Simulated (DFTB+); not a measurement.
# [C2H2Cl4CoS2]3− (SMILES [Cl][Co-3]1([Cl])([Cl])([Cl])[S]C=C[S]1): a chain of runs, part 2 of 4

DFTB+ 25.1. The steps go on from the part before.

## (3) A structure relaxation at GFN2-xTB (run 2)

File input.xyz:

```xyz
11

Co    -0.906770    -0.897920    -0.000860
Cl    -0.907770    -0.892910     2.272010
Cl    -0.895830    -0.891660    -2.272490
S      1.370060    -0.910100     0.005370
C      1.752390     0.799960     0.002960
C      0.816830     1.744630     0.000530
S     -0.896840     1.379420    -0.000600
H      2.810320     0.995480     0.002780
H      1.023040     2.800470    -0.001880
Cl    -3.262140    -0.873750    -0.006990
Cl    -0.903290    -3.253630    -0.000820
```

File dftb_in.hsd:

```
# GFN2-XTB geometry optimisation
Geometry = xyzFormat {
  <<< "input.xyz"
}
Driver = GeometryOptimisation {
  Optimiser = LBFGS {}
  MaxSteps = 100
  Convergence {
    GradElem = 0.001
  }
  AppendGeometries = Yes
}
Hamiltonian = xTB {
  Method = "GFN2-xTB"
  Charge = -3
  Filling = Fermi {
    Temperature [Kelvin] = 300
  }
}
Analysis {
  PrintForces = Yes
}
Options {
  WriteResultsTag = Yes
}
ParserOptions {
  ParserVersion = 14
}
```

The run is started by

```console
$ dftb+ > run.log
```

What it wrote:

```text
|  DFTB+ development version (commit: a23bfb2)

Reading input file 'dftb_in.hsd'
Parser version: 14

--------------------------------------------------------------------------------

Processed input in HSD format written to 'dftb_pin.hsd'

Starting initialization...
--------------------------------------------------------------------------------
WARNING!
-> Dipole printed for a charged system : origin dependent quantity
OpenMP threads:              1
Chosen random seed:          10052888
Current stacksize:           unlimited
Mode:                        Geometry optimisation relaxation
Self consistent charges:     Yes
SCC-tolerance:                 0.100000E-04
Max. scc iterations:                    100
Shell resolved Hubbard:      Yes
Spin polarisation:           No
Nr. of up electrons:            31.000000
Nr. of down electrons:          31.000000
Periodic boundaries:         No
Electronic solver:           Relatively robust
Mixer:                       Broyden mixer
Mixing parameter:                  0.200000
Nr. of chrg. vec. in memory:            100
Max. SCC-cycles:                        100
Max. nr. of geometry steps:             100
tblite library version:      0.3.0
-> parametrization:          GFN2-xTB
-> repulsion:                Yes
-> dispersion:               Yes
-> halogen bonding:          No
-> electrostatics:           Yes
   -> isotropic:             Yes
   -> anisotropic:           Yes
   -> third-order:           Yes
Electronic temperature:              0.950045E-03 H      0.258520E-01 eV
Initial charges:             Set automatically (system chrg:  -0.300E+01)
Included shells:            Co:  d, s, p
                            Cl:  s, p, d
                             S:  s, p, d
                             C:  s, p
                             H:  s
Extra options:
                             Mulliken analysis
                             Force calculation
Force type                   original

--------------------------------------------------------------------------------

***  Geometry step: 0

 iSCC Total electronic   Diff electronic      SCC error
    1   -0.33800713E+02    0.00000000E+00    0.13243857E+01
    2   -0.34095129E+02   -0.33800713E+02    0.62806306E+00
    3   -0.34139859E+02   -0.29441596E+00    0.12314865E+01
[... 17 lines of this table left out ...]
   21   -0.34285516E+02   -0.96042029E-07    0.85161113E-05

Total Energy:                      -34.1942120166 H         -930.4719 eV
Extrapolated to 0K:                -34.1942120183 H         -930.4719 eV
Total Mermin free energy:          -34.1942120200 H         -930.4719 eV
Force related energy:              -34.1942120200 H         -930.4719 eV

total energy  -3.4194212E+01 H       energy change -3.4194212E+01 H
gradient norm  3.0772194E-02 H/a0    max. gradient  1.2299908E-02 H/a0
step length    0.0000000E+00 a0      max. step      0.0000000E+00 a0

--------------------------------------------------------------------------------

***  Geometry step: 1

 iSCC Total electronic   Diff electronic      SCC error
    1   -0.34283958E+02    0.00000000E+00    0.84104924E-02
    2   -0.34283976E+02    0.15580396E-02    0.72954547E-02
    3   -0.34283988E+02   -0.17419379E-04    0.32801226E-02
[... 9 lines of this table left out ...]
   13   -0.34283881E+02    0.79597700E-06    0.65184190E-05

Total Energy:                      -34.1949660442 H         -930.4924 eV
Extrapolated to 0K:                -34.1949660467 H         -930.4924 eV
Total Mermin free energy:          -34.1949660492 H         -930.4924 eV
Force related energy:              -34.1949660492 H         -930.4924 eV

total energy  -3.4194966E+01 H       energy change -7.5402918E-04 H
gradient norm  2.0005964E-02 H/a0    max. gradient  8.4771082E-03 H/a0
step length    3.0772194E-02 a0      max. step      1.2299908E-02 a0

--------------------------------------------------------------------------------

***  Geometry step: 2

 iSCC Total electronic   Diff electronic      SCC error
    1   -0.34282627E+02    0.00000000E+00    0.12537418E-01
    2   -0.34282602E+02    0.12548998E-02    0.11034752E-01
    3   -0.34282490E+02    0.24573081E-04    0.64460622E-02
[... 10 lines of this table left out ...]
   14   -0.34282329E+02    0.39440044E-05    0.64525791E-05

Total Energy:                      -34.1957397674 H         -930.5134 eV
Extrapolated to 0K:                -34.1957397724 H         -930.5134 eV
Total Mermin free energy:          -34.1957397774 H         -930.5134 eV
Force related energy:              -34.1957397774 H         -930.5134 eV

total energy  -3.4195740E+01 H       energy change -7.7372815E-04 H
gradient norm  1.6792336E-02 H/a0    max. gradient  5.2839115E-03 H/a0
step length    6.1449016E-02 a0      max. step      2.5168396E-02 a0

--------------------------------------------------------------------------------

***  Geometry step: 3

 iSCC Total electronic   Diff electronic      SCC error
    1   -0.34282192E+02    0.00000000E+00    0.87181079E-02
    2   -0.34282123E+02    0.13687142E-03    0.59720639E-02
    3   -0.34282025E+02    0.68662338E-04    0.35152231E-02
[... 9 lines of this table left out ...]
   13   -0.34281918E+02   -0.22782775E-05    0.69854035E-05

Total Energy:                      -34.1961396246 H         -930.5243 eV
Extrapolated to 0K:                -34.1961396322 H         -930.5243 eV
Total Mermin free energy:          -34.1961396398 H         -930.5243 eV
Force related energy:              -34.1961396398 H         -930.5243 eV

total energy  -3.4196140E+01 H       energy change -3.9986239E-04 H
gradient norm  1.7391193E-02 H/a0    max. gradient  7.0165196E-03 H/a0
step length    4.3330533E-02 a0      max. step      1.9599571E-02 a0

--------------------------------------------------------------------------------

***  Geometry step: 4

 iSCC Total electronic   Diff electronic      SCC error
    1   -0.34282536E+02    0.00000000E+00    0.19980499E-01
    2   -0.34282355E+02   -0.61766959E-03    0.14286469E-01
    3   -0.34282126E+02    0.18110092E-03    0.97318740E-02
[... 9 lines of this table left out ...]
   13   -0.34281886E+02   -0.71532058E-05    0.80821241E-05

Total Energy:                      -34.1967716775 H         -930.5415 eV
Extrapolated to 0K:                -34.1967716930 H         -930.5415 eV
Total Mermin free energy:          -34.1967717086 H         -930.5415 eV
Force related energy:              -34.1967717086 H         -930.5415 eV

total energy  -3.4196772E+01 H       energy change -6.3206885E-04 H
gradient norm  1.2044460E-02 H/a0    max. gradient  4.9117425E-03 H/a0
step length    9.4948930E-02 a0      max. step      4.2526943E-02 a0

--------------------------------------------------------------------------------

***  Geometry step: 5

 iSCC Total electronic   Diff electronic      SCC error
    1   -0.34282608E+02    0.00000000E+00    0.83482854E-02
    2   -0.34282500E+02   -0.72220233E-03    0.62646739E-02
    3   -0.34282383E+02    0.10812279E-03    0.45594516E-02
[... 9 lines of this table left out ...]
   13   -0.34282279E+02   -0.32507062E-05    0.73944089E-05

Total Energy:                      -34.1969345834 H         -930.5459 eV
Extrapolated to 0K:                -34.1969346025 H         -930.5459 eV
Total Mermin free energy:          -34.1969346217 H         -930.5459 eV
Force related energy:              -34.1969346217 H         -930.5459 eV

total energy  -3.4196935E+01 H       energy change -1.6291306E-04 H
gradient norm  6.3755317E-03 H/a0    max. gradient  2.1776455E-03 H/a0
step length    4.1437214E-02 a0      max. step      1.7621919E-02 a0

--------------------------------------------------------------------------------

***  Geometry step: 6

 iSCC Total electronic   Diff electronic      SCC error
    1   -0.34282833E+02    0.00000000E+00    0.29893346E-02
    2   -0.34282793E+02   -0.55366368E-03    0.24697869E-02
    3   -0.34282725E+02    0.40097461E-04    0.13337313E-02
[... 6 lines of this table left out ...]
   10   -0.34282696E+02    0.23602999E-05    0.80544309E-05

Total Energy:                      -34.1969868351 H         -930.5474 eV
Extrapolated to 0K:                -34.1969868548 H         -930.5474 eV
Total Mermin free energy:          -34.1969868744 H         -930.5474 eV
Force related energy:              -34.1969868744 H         -930.5474 eV

total energy  -3.4196987E+01 H       energy change -5.2252779E-05 H
gradient norm  5.1229298E-03 H/a0    max. gradient  2.2616873E-03 H/a0
step length    1.5343874E-02 a0      max. step      5.2885954E-03 a0

--------------------------------------------------------------------------------

***  Geometry step: 7

 iSCC Total electronic   Diff electronic      SCC error
    1   -0.34283269E+02    0.00000000E+00    0.27503294E-02
    2   -0.34283242E+02   -0.57273601E-03    0.23074254E-02
    3   -0.34283183E+02    0.26728716E-04    0.12422669E-02
[... 8 lines of this table left out ...]
   12   -0.34283126E+02   -0.51807859E-07    0.46055451E-05

Total Energy:                      -34.1970394964 H         -930.5488 eV
Extrapolated to 0K:                -34.1970395168 H         -930.5488 eV
Total Mermin free energy:          -34.1970395371 H         -930.5488 eV
Force related energy:              -34.1970395371 H         -930.5488 eV

total energy  -3.4197040E+01 H       energy change -5.2662688E-05 H
gradient norm  5.8966404E-03 H/a0    max. gradient  2.1581036E-03 H/a0
step length    1.7489386E-02 a0      max. step      7.7741781E-03 a0

--------------------------------------------------------------------------------

***  Geometry step: 8

 iSCC Total electronic   Diff electronic      SCC error
    1   -0.34283745E+02    0.00000000E+00    0.32586062E-02
    2   -0.34283722E+02   -0.61883902E-03    0.26383190E-02
    3   -0.34283690E+02    0.22913091E-04    0.19413184E-02
[... 8 lines of this table left out ...]
   12   -0.34283529E+02   -0.85621510E-06    0.51150193E-05

Total Energy:                      -34.1971140264 H         -930.5508 eV
Extrapolated to 0K:                -34.1971140493 H         -930.5508 eV
Total Mermin free energy:          -34.1971140721 H         -930.5508 eV
Force related energy:              -34.1971140721 H         -930.5508 eV

total energy  -3.4197114E+01 H       energy change -7.4535008E-05 H
gradient norm  6.6916416E-03 H/a0    max. gradient  2.9598600E-03 H/a0
step length    3.0363505E-02 a0      max. step      1.4677812E-02 a0

--------------------------------------------------------------------------------

***  Geometry step: 9

 iSCC Total electronic   Diff electronic      SCC error
    1   -0.34283738E+02    0.00000000E+00    0.37533885E-02
    2   -0.34283731E+02   -0.20958354E-03    0.30195579E-02
    3   -0.34283709E+02    0.74583339E-05    0.21716763E-02
[... 9 lines of this table left out ...]
   13   -0.34283543E+02   -0.16424250E-06    0.56219152E-05

Total Energy:                      -34.1971728596 H         -930.5524 eV
Extrapolated to 0K:                -34.1971728872 H         -930.5524 eV
Total Mermin free energy:          -34.1971729148 H         -930.5524 eV
Force related energy:              -34.1971729148 H         -930.5524 eV

total energy  -3.4197173E+01 H       energy change -5.8842653E-05 H
gradient norm  4.9741159E-03 H/a0    max. gradient  2.0623647E-03 H/a0
step length    3.1770160E-02 a0      max. step      1.6120807E-02 a0

--------------------------------------------------------------------------------

***  Geometry step: 10

 iSCC Total electronic   Diff electronic      SCC error
    1   -0.34283382E+02    0.00000000E+00    0.20897427E-02
    2   -0.34283388E+02    0.16119309E-03    0.16737289E-02
    3   -0.34283385E+02   -0.60049037E-05    0.67554072E-03
[... 6 lines of this table left out ...]
   10   -0.34283319E+02   -0.49421912E-06    0.69338346E-05

Total Energy:                      -34.1971973318 H         -930.5531 eV
Extrapolated to 0K:                -34.1971973635 H         -930.5531 eV
Total Mermin free energy:          -34.1971973953 H         -930.5531 eV
Force related energy:              -34.1971973953 H         -930.5531 eV

total energy  -3.4197197E+01 H       energy change -2.4480455E-05 H
gradient norm  2.5685540E-03 H/a0    max. gradient  8.4268688E-04 H/a0
step length    1.6293455E-02 a0      max. step      8.4951625E-03 a0

Geometry converged

--------------------------------------------------------------------------------
--------------------------------------------------------------------------------
Pre-SCC initialisation                 +       0.06 ( 10.8%)       0.06 (  9.0%)
SCC                                    +       0.36 ( 70.0%)       0.46 ( 74.2%)
Post-SCC processing                    +       0.10 ( 18.7%)       0.10 ( 16.3%)
--------------------------------------------------------------------------------
Missing                                +       0.00 (  0.5%)       0.00 (  0.5%)
Total                                  =       0.52 (100.0%)       0.62 (100.0%)
--------------------------------------------------------------------------------
```

detailed.out:

```text
Fermi distribution function

Geometry optimization step: 10

********************************************************************************
 iSCC Total electronic   Diff electronic      SCC error
   10   -0.34283319E+02   -0.49421912E-06    0.69338346E-05
********************************************************************************

 Total charge:    -3.00000008

 Atomic gross charges (e)
 Atom           Charge
    1       0.43674206
    2      -0.60450043
    3      -0.60442993
    4      -0.46979335
    5       0.01946419
    6       0.01949296
    7      -0.46986264
    8      -0.06137540
    9      -0.06137660
   10      -0.60222380
   11      -0.60213714

Nr. of electrons (up):     62.00000008
Atom populations (up)
 Atom       Population
    1       8.56325794
    2       7.60450043
    3       7.60442993
    4       6.46979335
    5       3.98053581
    6       3.98050704
    7       6.46986264
    8       1.06137540
    9       1.06137660
   10       7.60222380
   11       7.60213714

l-shell populations (up)
 Atom Sh.   l       Population
    1   1   2       7.20514902
    1   2   0       0.45894500
    1   3   1       0.89916391
    2   1   0       1.91723161
    2   2   1       5.66320195
    2   3   2       0.02406687
    3   1   0       1.91722730
    3   2   1       5.66315214
    3   3   2       0.02405049
    4   1   0       1.90257825
    4   2   1       4.52105754
    4   3   2       0.04615756
    5   1   0       1.06273053
    5   2   1       2.91780528
    6   1   0       1.06271341
    6   2   1       2.91779363
    7   1   0       1.90260021
    7   2   1       4.52114225
    7   3   2       0.04612019
    8   1   0       1.06137540
    9   1   0       1.06137660
   10   1   0       1.90904357
   10   2   1       5.66485162
   10   3   2       0.02832861
   11   1   0       1.90903441
   11   2   1       5.66476712
   11   3   2       0.02833561

Orbital populations (up)
 Atom Sh.   l   m       Population  Label
    1   1   2  -2       0.57169618  d_xy
    1   1   2  -1       1.99396048  d_yz
    1   1   2   0       1.99398639  d_z2
    1   1   2   1       0.65942413  d_xz
    1   1   2   2       1.98608184  d_x2-y2
    1   2   0   0       0.45894500  s
    1   3   1  -1       0.29761602  p_y
    1   3   1   0       0.30398561  p_z
    1   3   1   1       0.29756228  p_x
    2   1   0   0       1.91723161  s
    2   2   1  -1       1.97511405  p_y
    2   2   1   0       1.71294912  p_z
    2   2   1   1       1.97513879  p_x
    2   3   2  -2       0.00548460  d_xy
    2   3   2  -1       0.00915473  d_yz
    2   3   2   0       0.00915283  d_z2
    2   3   2   1       0.00015310  d_xz
    2   3   2   2       0.00012159  d_x2-y2
    3   1   0   0       1.91722730  s
    3   2   1  -1       1.97510757  p_y
    3   2   1   0       1.71296598  p_z
    3   2   1   1       1.97507859  p_x
    3   3   2  -2       0.00548024  d_xy
    3   3   2  -1       0.00913881  d_yz
    3   3   2   0       0.00913924  d_z2
    3   3   2   1       0.00016178  d_xz
    3   3   2   2       0.00013042  d_x2-y2
    4   1   0   0       1.90257825  s
    4   2   1  -1       1.14384804  p_y
    4   2   1   0       1.83157395  p_z
    4   2   1   1       1.54563555  p_x
    4   3   2  -2       0.00392094  d_xy
    4   3   2  -1       0.00696346  d_yz
    4   3   2   0       0.01848687  d_z2
    4   3   2   1       0.00709834  d_xz
    4   3   2   2       0.00968795  d_x2-y2
    5   1   0   0       1.06273053  s
    5   2   1  -1       0.87648934  p_y
    5   2   1   0       1.13458709  p_z
    5   2   1   1       0.90672885  p_x
    6   1   0   0       1.06271341  s
    6   2   1  -1       0.90721327  p_y
    6   2   1   0       1.13456723  p_z
    6   2   1   1       0.87601313  p_x
    7   1   0   0       1.90260021  s
    7   2   1  -1       1.54787764  p_y
    7   2   1   0       1.83156405  p_z
    7   2   1   1       1.14170056  p_x
    7   3   2  -2       0.00391456  d_xy
    7   3   2  -1       0.01852745  d_yz
    7   3   2   0       0.00691435  d_z2
    7   3   2   1       0.00746549  d_xz
    7   3   2   2       0.00929833  d_x2-y2
    8   1   0   0       1.06137540  s
    9   1   0   0       1.06137660  s
   10   1   0   0       1.90904357  s
   10   2   1  -1       1.97251827  p_y
   10   2   1   0       1.97589971  p_z
   10   2   1   1       1.71643365  p_x
   10   3   2  -2       0.00182537  d_xy
   10   3   2  -1       0.01048567  d_yz
   10   3   2   0       0.00000964  d_z2
   10   3   2   1       0.00552741  d_xz
   10   3   2   2       0.01048052  d_x2-y2
   11   1   0   0       1.90903441  s
   11   2   1  -1       1.71627723  p_y
   11   2   1   0       1.97589540  p_z
   11   2   1   1       1.97259449  p_x
   11   3   2  -2       0.00182569  d_xy
   11   3   2  -1       0.00000674  d_yz
   11   3   2   0       0.01049133  d_z2
   11   3   2   1       0.00551860  d_xz
   11   3   2   2       0.01049324  d_x2-y2

Fermi level:                         0.0672474942 H            1.8299 eV
Band energy:                        -7.6740024624 H         -208.8202 eV
TS:                                  0.0000000634 H            0.0000 eV
Band free energy (E-TS):            -7.6740025258 H         -208.8202 eV
Extrapolated E(0K):                 -7.6740024941 H         -208.8202 eV
Input / Output electrons (q):     62.0000000772     62.0000000772

Energy H0:                         -34.9274929077 H         -950.4254 eV
Energy SCC:                          0.6441739115 H           17.5289 eV
Total Electronic energy:           -34.2833189962 H         -932.8966 eV
Repulsive energy:                    0.1089058722 H            2.9635 eV
Total energy:                      -34.1971973318 H         -930.5531 eV
Extrapolated to 0:                 -34.1971973635 H         -930.5531 eV
Total Mermin free energy:          -34.1971973953 H         -930.5531 eV
Force related energy:              -34.1971973953 H         -930.5531 eV

Non-constrained calculation

SCC converged

Full geometry written in geo_end.{xyz|gen}

Total Forces
    1     -0.000826701824     -0.000809013244     -0.000000299715
    2     -0.000268807551     -0.000275410080     -0.000769691159
    3     -0.000269568070     -0.000279519370      0.000768201639
    4     -0.000013133761      0.000842686875     -0.000007743985
    5     -0.000116928959     -0.000388004416      0.000005303768
    6     -0.000363648859     -0.000113992347      0.000006061037
    7      0.000829351583     -0.000036050601     -0.000004235961
    8      0.000489881910      0.000402955467     -0.000001746184
    9      0.000401050283      0.000508792962      0.000000462367
   10      0.000624623021     -0.000478311561      0.000004843840
   11     -0.000486117774      0.000625866315     -0.000001155647

Maximal derivative component:        0.842687E-03 au

Warning: dipole moment is not defined absolutely!
Dipole moment:    5.76402097    5.70810124    0.00415558 au
Dipole moment:   14.65068112   14.50854735    0.01056242 Debye

Geometry converged
```

Wall time 0.69 s (1 thread of Intel Xeon at 2.70GHz, shared host).

Steps, from the record of the run:

| step | energy from the first frame kept (eV) |
| --- | --- |
| 0 | 0.0000 |
| 1 | -0.0205 |
| 2 | -0.0416 |
| 3 | -0.0525 |
| 4 | -0.0697 |
| 5 | -0.0741 |
| 6 | -0.0755 |
| 7 | -0.0769 |
| 8 | -0.0790 |
| 9 | -0.0806 |
| 10 | -0.0812 |

After the run. Bond lengths: Co1–Cl2 2.314 Å, Co1–Cl3 2.314 Å, Co1–S4 2.398 Å, S4–C5 1.736 Å, C5–C6 1.337 Å, Co1–S7 2.398 Å, C6–S7 1.736 Å, Co1–Cl10 2.326 Å, Co1–Cl11 2.326 Å, C5–H8 1.090 Å, C6–H9 1.090 Å. Some angles: Cl2–Co1–Cl3 177.0°, Cl2–Co1–S4 88.9°, Cl2–Co1–S7 88.9°, Cl2–Co1–Cl10 91.0°, Cl2–Co1–Cl11 91.0°, Cl3–Co1–S4 88.9°, Cl3–Co1–S7 88.9°, Cl3–Co1–Cl10 91.0°, Cl3–Co1–Cl11 91.0°, S4–Co1–S7 88.4°.

Runs 3 to 4 aren't shown in full; the table further down has their settings and results.

(Part 2 of 4 ends here.)
